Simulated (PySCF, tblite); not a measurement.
**C4H9BCl2Ge: geometry, infrared bands and NMR shifts**

What infrared bands and NMR shifts should C4H9BCl2Ge (`C[CH2][GeH2]/[CH]=C\B(Cl)Cl`) show?

Programs: tblite 0.8.0 and PySCF 2.14.0, with density-fitted response routines of our own. Each step states its level of theory. These are calculated values for one molecule in the gas phase, unless marked as measured. Atoms count from 0, in the outputs and in this text.

### 1 The starting structure

17 atoms, charge 0, multiplicity 1; geometry from: force field or distance geometry start.

Bonds of the start (Å): C0–C1 1.52, C1–Ge2 1.97, Ge2–C3 1.92, C3–C4 1.34, C4–B5 1.58, B5–Cl6 1.85, B5–Cl7 1.85, C0–H8 1.11, C0–H9 1.12, C0–H10 1.11, C1–H11 1.10, C1–H12 1.11, Ge2–H13 1.55, Ge2–H14 1.55, C3–H15 1.09, C4–H16 1.08.

### 2 Relaxing the molecule with GFN2-xTB

What the job is given:

```
{"job": {"kind": "relax", "xc": "GFN2-xTB", "basis": "xTB"}, "charge": 0, "multiplicity": 1}
C     -1.485900    -0.057300    -1.467500
C     -1.294900     0.880900    -0.290400
Ge    -0.866800    -0.150200     1.331800
C      0.660500    -1.273900     1.023500
C      1.877500    -0.872000     0.646200
B      2.351500     0.619000     0.431400
Cl     1.802000     1.995400     1.534900
Cl     3.906600     0.902700    -0.529600
H     -0.560700    -0.632500    -1.666400
H     -2.331300    -0.761300    -1.256800
H     -1.748900     0.540400    -2.370200
H     -0.460500     1.573400    -0.494900
H     -2.219900     1.465900    -0.093900
H     -2.087200    -1.048600     1.660300
H     -0.647800     0.809700     2.533900
H      0.485700    -2.347600     1.138100
H      2.613000    -1.631900     0.406100
```

The run is started by

```sh
$ OMP_NUM_THREADS=1 python probes_run.py task.json out
```

This one command runs all jobs of the session in turn.

The program printed:

```text
step      E/eV     max force
  0    -691.48793    2.062
  1    -691.69391    1.665
  2    -691.89597    0.792
  3    -691.92489    0.605
  4    -691.95319    0.349
  5    -691.96282    0.287
  6    -691.97379    0.282
  7    -691.98356    0.267
  8    -691.99886    0.353
  9    -692.01256    0.322
 10    -692.02258    0.236
 11    -692.02887    0.220
 12    -692.03351    0.175
 13    -692.03770    0.167
 14    -692.04177    0.161
 15    -692.04553    0.211
 16    -692.04904    0.239
 17    -692.05203    0.220
 18    -692.05420    0.149
 19    -692.05544    0.084
 20    -692.05625    0.084
 21    -692.05714    0.108
 22    -692.05816    0.111
 23    -692.05920    0.082
 24    -692.06015    0.085
 25    -692.06101    0.082
 26    -692.06184    0.095
 27    -692.06268    0.084
 28    -692.06344    0.068
 29    -692.06412    0.059
 30    -692.06471    0.074
 31    -692.06524    0.065
 32    -692.06575    0.056
 33    -692.06630    0.057
 34    -692.06692    0.072
 35    -692.06754    0.073
 36    -692.06806    0.055
 37    -692.06846    0.047
 38    -692.06883    0.048
 39    -692.06922    0.057
 40    -692.06960    0.047
 41    -692.06992    0.046
 42    -692.07022    0.046
 43    -692.07059    0.057
 44    -692.07110    0.065
 45    -692.07177    0.071
 46    -692.07249    0.068
 47    -692.07323    0.061
 48    -692.07403    0.063
 49    -692.07497    0.070
 50    -692.07604    0.084
 51    -692.07717    0.101
 52    -692.07831    0.098
 53    -692.07983    0.107
 54    -692.08175    0.122
 55    -692.08403    0.114
 56    -692.08591    0.109
 57    -692.08722    0.075
 58    -692.08769    0.076
 59    -692.08817    0.068
 60    -692.08850    0.055
 61    -692.08916    0.037
 62    -692.08933    0.044
 63    -692.08966    0.041
 64    -692.08984    0.032
 65    -692.09001    0.029
 66    -692.09015    0.024
 67    -692.09029    0.033
 68    -692.09044    0.034
 69    -692.09061    0.029
 70    -692.09076    0.029
 71    -692.09087    0.020
 72    -692.09095    0.019
 73    -692.09100    0.015
 74    -692.09104    0.013
 75    -692.09109    0.018
 76    -692.09114    0.021
 77    -692.09121    0.023
 78    -692.09129    0.026
 79    -692.09138    0.023
 80    -692.09145    0.016
 81    -692.09150    0.016
 82    -692.09153    0.016
 83    -692.09158    0.015
 84    -692.09164    0.016
 85    -692.09171    0.017
 86    -692.09176    0.017
 87    -692.09180    0.016
 88    -692.09184    0.014
 89    -692.09189    0.021
 90    -692.09196    0.024
 91    -692.09203    0.021
 92    -692.09208    0.016
 93    -692.09212    0.014
 94    -692.09216    0.018
 95    -692.09221    0.022
 96    -692.09225    0.021
 97    -692.09230    0.014
 98    -692.09234    0.016
 99    -692.09239    0.013
100    -692.09243    0.016
101    -692.09248    0.015
102    -692.09252    0.019
103    -692.09256    0.017
104    -692.09258    0.011
105    -692.09260    0.009
```

Hardware: 1 thread of Arm Neoverse N1, shared host.

Step by step: (not every step is listed)

```
step  energy from step 0 (eV)  largest force (eV/Å)
   0                   0.0000                2.0622
   1                  -0.2060                1.6646
   2                  -0.4080                0.7917
   3                  -0.4370                0.6048
   4                  -0.4653                0.3493
   5                  -0.4749                0.2868
   6                  -0.4859                0.2825
   7                  -0.4956                0.2675
   8                  -0.5109                0.3534
  17                  -0.5641                0.2201
  26                  -0.5739                0.0954
  35                  -0.5796                0.0733
  44                  -0.5832                0.0651
  53                  -0.5919                0.1075
  62                  -0.6014                0.0442
  71                  -0.6029                0.0198
  80                  -0.6035                0.0161
  89                  -0.6040                0.0214
  98                  -0.6044                0.0156
 100                  -0.6045                0.0158
 101                  -0.6046                0.0152
 102                  -0.6046                0.0189
 103                  -0.6046                0.0167
 104                  -0.6046                0.0114
 105                  -0.6047                0.0093
```

Close pairs (by a distance rule), those that changed most:

```
   bond  before (Å)  after (Å)  change (Å)
 B5–Cl6       1.848      1.712      -0.136
 B5–Cl7       1.850      1.720      -0.130
Ge2–H14       1.554      1.503      -0.050
 Ge2–C3       1.921      1.967      +0.046
  C4–B5       1.579      1.541      -0.038
  C0–H9       1.120      1.089      -0.031
Ge2–H13       1.551      1.520      -0.030
 C0–H10       1.114      1.089      -0.025
```

The final coordinates are the input of the step that follows.

### 3 Harmonic vibrations with GFN2-xTB

What the job is given:

```
{"job": {"kind": "ir", "xc": "GFN2-xTB", "basis": "xTB"}, "charge": 0, "multiplicity": 1}
C     -1.547792    -0.004634    -1.476133
C     -1.479177     0.932996    -0.278837
Ge    -0.751447     0.011294     1.328940
C      0.727242    -1.227801     0.944880
C      2.000878    -0.957668     0.634071
B      2.582278     0.466737     0.549579
Cl     1.556034     1.808272     0.825883
Cl     4.239909     0.741000     0.183838
H     -0.549999    -0.328263    -1.769137
H     -2.134425    -0.890321    -1.236240
H     -2.010501     0.491176    -2.327991
H     -0.887491     1.811802    -0.526588
H     -2.482887     1.279015    -0.029033
H     -1.833781    -0.956209     1.780667
H     -0.527546     0.893190     2.525777
H      0.422330    -2.268399     0.973138
H      2.669377    -1.790156     0.433510
```

The program printed:

```text
mode    cm-1     km/mol
  1      16.5      0.19
  2      29.8      0.13
  3      76.9      0.40
  4     115.4      5.71
  5     139.6      1.87
  6     180.5      2.42
  7     212.5      1.11
  8     229.9      0.62
  9     246.6      5.61
 10     267.0      4.82
 11     433.8      5.41
 12     446.3     11.01
 13     489.1     28.33
 14     509.1     38.65
 15     543.0      6.78
 16     595.5     50.46
 17     622.8     37.29
 18     686.7     64.03
 19     726.8    149.18
 20     765.4    206.90
 21     807.3    116.44
 22     894.8    164.93
 23     970.9      1.13
 24     976.4     30.09
 25    1009.4      8.58
 26    1044.1     89.57
 27    1068.0      8.10
 28    1191.1     13.35
 29    1231.7     11.75
 30    1253.3      2.71
 31    1319.7     26.13
 32    1413.9      1.99
 33    1462.4      1.77
 34    1500.9      2.24
 35    1504.1      2.49
 36    1593.1     51.38
 37    1886.2    443.82
 38    1975.9    430.71
 39    2968.0     33.17
 40    2998.6      6.91
 41    2999.7     41.86
 42    3009.1     66.81
 43    3010.9     38.18
 44    3015.9     57.00
 45    3019.0     24.13
```

The strongest bands and the atoms that carry them (share of the mass-weighted mode):

```
cm⁻¹  km/mol                         atoms
 727   149.2   H15 32 %, H16 22 %, C3 11 %
 765   206.9  H13 34 %, H11 15 %, H12 14 %
 807   116.4                       B5 71 %
 895   164.9            H14 53 %, H13 44 %
1044    89.6    B5 63 %, C4 17 %, H15 13 %
1886   443.8                      H13 90 %
1976   430.7                      H14 90 %
3009    66.8              H8 64 %, H9 14 %
```

### 4 Shielding tensors: PBE0/pcSseg-1

The job, as its differences from that of step 3:

```diff
@@ -1,2 +1,2 @@
-{"job": {"kind": "ir", "xc": "GFN2-xTB", "basis": "xTB"}, "charge": 0, "multiplicity": 1}
+{"job": {"kind": "nmr", "xc": "PBE0", "basis": "pcSseg-1"}, "charge": 0, "multiplicity": 1}
 C     -1.547792    -0.004634    -1.476133
```

Level: GIAO PBE0/pcSseg-1 NMR shielding, non-relativistic, gas phase.

The program printed:

```text
coarse grid: 68200 points
cycle   1  E = -3178.9943908435  dE =  1.683e-01  |g| = 9.256e-01  |ddm| = 3.822e+00
cycle   2  E = -3178.9636015933  dE =  3.079e-02  |g| = 9.587e-01  |ddm| = 1.031e+00
cycle   3  E = -3179.0765266270  dE = -1.129e-01  |g| = 9.327e-02  |ddm| = 6.474e-01
cycle   4  E = -3179.0780398018  dE = -1.513e-03  |g| = 3.804e-02  |ddm| = 1.090e-01
cycle   5  E = -3179.0783824390  dE = -3.426e-04  |g| = 1.106e-02  |ddm| = 3.835e-02
cycle   6  E = -3179.0784126658  dE = -3.023e-05  |g| = 3.199e-03  |ddm| = 1.197e-02
cycle   7  E = -3179.0784149913  dE = -2.325e-06  |g| = 1.006e-03  |ddm| = 3.309e-03
final grid: 140920 points
cycle   8  E = -3179.0783709850  dE =  1.706e-07  |g| = 1.398e-03  |ddm| = 3.058e-03
cycle   9  E = -3179.0783702123  dE =  7.727e-07  |g| = 2.207e-03  |ddm| = 3.137e-03
cycle  10  E = -3179.0783714699  dE = -1.258e-06  |g| = 2.722e-04  |ddm| = 1.942e-03
cycle  11  E = -3179.0783714881  dE = -1.819e-08  |g| = 3.179e-05  |ddm| = 2.449e-04
cycle  12  E = -3179.0783714883  dE = -2.324e-10  |g| = 6.138e-06  |ddm| = 3.529e-05
converged SCF energy = -3179.0783714883

GIAO shielding tensors (ppm)
atom      isotropic    diamagn.    paramagn.     s11        s22        s33       span
  0 C      174.551     247.906     -73.355    165.735    170.825    187.093     21.357
  1 C      173.435     249.426     -75.991    167.396    170.492    182.417     15.020
  2 Ge    1490.694    2754.564   -1263.870   1418.016   1471.305   1582.761    164.745
  3 C        5.529     258.126    -252.597   -124.314    -24.362    165.262    289.576
  4 C       32.299     256.188    -223.889    -83.160     20.573    159.485    242.645
  5 B       48.148     191.912    -143.764     21.948     39.255     83.242     61.294
  6 Cl     690.494    1150.176    -459.682    458.290    675.716    937.475    479.185
  7 Cl     692.964    1146.241    -453.277    428.223    752.289    898.380    470.157
  8 H       30.778      31.945      -1.166     25.147     31.567     35.621     10.474
  9 H       30.680      30.464       0.216     25.828     29.037     37.175     11.347
 10 H       30.356      28.605       1.751     25.098     27.086     38.886     13.788
 11 H       30.153      31.597      -1.444     24.616     30.251     35.593     10.977
 12 H       30.548      30.062       0.486     25.451     28.246     37.947     12.497
 13 H       27.540      29.852      -2.312     21.026     22.093     39.500     18.475
 14 H       26.814      29.534      -2.720     19.244     23.956     37.241     17.997
 15 H       23.341      31.730      -8.388     19.347     22.155     28.523      9.176
 16 H       24.235      29.716      -5.481     21.925     22.653     28.127      6.202
```

It took 88 s on 1 thread of Arm Neoverse N1, shared host; peak memory 0.94 GiB.

Shifts follow as δ = σ(reference) − σ, with reference shieldings (ppm) from runs at the same level and on the same kind of geometry: 1H TMS 31.72, 13C TMS 186.9, 11B BF3·OEt2 100.1, 73Ge GeMe4 1331, 35Cl HCl 950. The references are single molecules in the gas phase. Atoms listed in one row are averaged.

```
      atoms                            environment  σ (ppm)  δ (ppm)
         C3                              alkene CH      5.5    181.4
         C4                              alkene CH     32.3    154.6
         C1                   sp3 CH2 bonded to Ge    173.4     13.5
         C0                          methyl carbon    174.6     12.4
        H15               hydrogen on an alkene CH    23.34     8.38
        H16               hydrogen on an alkene CH    24.23     7.48
   H13, H14  hydrogen on a germanium bonded to 2 C    27.18     4.54
   H11, H12    hydrogen on an sp3 CH2 bonded to Ge    30.35     1.37
H8, H9, H10            hydrogen on a methyl carbon    30.60     1.11
        Ge2           germanium bonded to 2 C, 2 H     1491     -160
         B5                boron bonded to C, 2 Cl     48.1     51.9
   Cl6, Cl7                   chlorine bonded to B      692      258
```

Charges from the same density, by scheme (e):

```
   atoms  Mulliken    IAO  Hirshfeld  ESP fit
      C0     -0.28  -0.41      -0.12    -0.25
      C1     -0.50  -0.48      -0.15     0.05
     Ge2      0.41   0.59       0.30     0.26
      C3     -0.39  -0.31      -0.09    -0.19
      C4     -0.28  -0.28      -0.14    -0.18
      B5      0.50   0.11       0.15     0.27
Cl6, Cl7     -0.18  -0.02      -0.02    -0.12
```

Mayer bond orders: C0–C1 1.04, C1–Ge2 0.95, Ge2–C3 0.85, C3–C4 1.84, C4–B5 1.04, B5–Cl6 1.10, B5–Cl7 1.14.

### 5 What came out

| quantity | value |
| --- | --- |
| strongest single infrared mode (GFN2-xTB) | 1886 cm⁻¹, 444 km/mol |
| zero-point energy (GFN2-xTB) | 73.6 kcal/mol |
| 13C shifts against TMS (PBE0/pcSseg-1) | 181.4, 154.6, 13.5, 12.4 ppm |
| 1H shifts against TMS (PBE0/pcSseg-1, means over atoms taken as alike) | 8.38, 7.48, 4.54, 1.37, 1.11 ppm |
| 73Ge shifts against GeMe4 (PBE0/pcSseg-1) | -160 ppm |
| 11B shifts against BF3·OEt2 (PBE0/pcSseg-1) | 51.9 ppm |
| 35Cl shifts against HCl (PBE0/pcSseg-1, means over atoms taken as alike) | 258 ppm |

Relaxing lowered the energy by 0.605 eV in 105 steps; the close pair that moved most is B5–Cl6, from 1.848 to 1.712 Å. All 45 modes are real, so the xTB geometry is a minimum. The strongest single mode, at 1886 cm⁻¹, moves mainly H13. Unscaled tight-binding wavenumbers are off by several per cent, some by more. Its intensities can rank the bands wrongly. At PBE0/pcSseg-1: Shielding is most anisotropic at Cl6, Cl7 (span 475 ppm, paramagnetic term -456 ppm). Spin-orbit coupling is left out, which matters for shieldings and couplings at and beside the heavy atoms.
